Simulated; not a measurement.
# CrClO2F: an energy map over bond length Cr2–F4 and angle Cl5–Cr2–F4

How does the energy of ClCrFO2, SMILES [O]=[Cr](=[O])([F])[Cl] change over two coordinates at once? A grid of runs gives the map.

Method: RKS PBE-D4/def2-SVP; program: unnamed code.

## Step 1: Where the work starts

SMILES `[O]=[Cr](=[O])([F])[Cl]`, 5 atoms, charge 0, spin multiplicity 1.

Atoms are counted from 1 here; the program's logs count them from 0.

Bond lengths: O1–Cr2 1.557 Å, Cr2–O3 1.557 Å, Cr2–F4 1.705 Å, Cr2–Cl5 2.132 Å. Angles: O1–Cr2–O3 108.5°, O1–Cr2–F4 109.9°, O1–Cr2–Cl5 108.8°, O3–Cr2–F4 109.9°, O3–Cr2–Cl5 108.8°, F4–Cr2–Cl5 110.9°.

Coordinates:

```xyz
5

O    -0.3396   -0.4667    1.4868
Cr    0.0165   -0.1172    0.0121
O     1.4194   -0.7103   -0.3102
F    -1.1494   -0.7822   -1.0390
Cl    0.1030    2.0028   -0.1910
```

This geometry comes from a loose relaxation at PBE in a small basis, which is not shown.

## Step 3: Plan of the scan

The axes are (1) bond length Cr2–F4: 13 values from 1.500 to 2.131 Å; (2) angle Cl5–Cr2–F4: 13 values from 65.9 to 155.9 °.

Nothing else is relaxed (all other coordinates rigid). Energies count from the relaxed molecule at the same level.

(The set-up runs are not shown.)

## Step 4: The run at bond length Cr2–F4 = 1.710 Å, angle Cl5–Cr2–F4 = 110.9°

Contents of input.yaml:

```yaml
crystal:
  periodic: [false, false, false]
  atoms:
    - { symbol: O, position_ang: [-0.340286, -0.466393, 1.487009] }
    - { symbol: Cr, position_ang: [0.016792, -0.117617, 0.012401] }
    - { symbol: O, position_ang: [1.419649, -0.710131, -0.310933] }
    - { symbol: F, position_ang: [-1.152821, -0.783986, -1.042141] }
    - { symbol: Cl, position_ang: [0.103517, 2.00252, -0.190451] }
basis:
  gaussian: { orbitals: def2-SVP }
hamiltonian:
  xc: pbe
  dispersion: d4
output:
  forces: true
```

On the command line:

```console
$ dft run input.yaml --threads 1 --pin off --max-ram 2560MiB --backend cpu --events-out ev --progress --plain --runs-dir out
```

Further runs follow: all other points of the grid.

Q: Predict the outcome of this session. Wanted: lowest point; highest computed point; dipole moment; largest force on an atom.

**Answer**, as computed:

| quantity | value |
| --- | --- |
| lowest point | bond length Cr2–F4 = 1.710 Å, angle Cl5–Cr2–F4 = 110.9°, 0.04 kJ/mol |
| highest computed point | bond length Cr2–F4 = 1.500 Å, angle Cl5–Cr2–F4 = 65.9°, 378 kJ/mol above the lowest |
| dipole moment (D) | 0.10 at bond length Cr2–F4 = 1.553 Å, angle Cl5–Cr2–F4 = 73.4° to 2.36 at bond length Cr2–F4 = 2.131 Å, angle Cl5–Cr2–F4 = 65.9°; 0.64 at the lowest point |
| largest force on an atom (eV/Å) | 0.2 at bond length Cr2–F4 = 1.710 Å, angle Cl5–Cr2–F4 = 110.9° to 13.3 at bond length Cr2–F4 = 1.500 Å, angle Cl5–Cr2–F4 = 65.9°; 0.2 at the lowest point |
| time for the whole task | 13 min on 1 thread, shared host |

The lowest computed point is at bond length Cr2–F4 = 1.710 Å, angle Cl5–Cr2–F4 = 110.9°, 0.04 kJ/mol from the relaxed molecule at the same level. The grid is coarse, so the true minimum lies between grid points and may sit elsewhere than the lowest one. It is the only kind of minimum in the scanned range. The highest computed point, bond length Cr2–F4 = 1.500 Å, angle Cl5–Cr2–F4 = 65.9°, lies 378 kJ/mol above the lowest. Round the minimum the two coordinates are nearly uncoupled.

Hardware used for the timed run behind this: one thread of Arm Neoverse V2. The machine was shared with other jobs. The program was a development build.
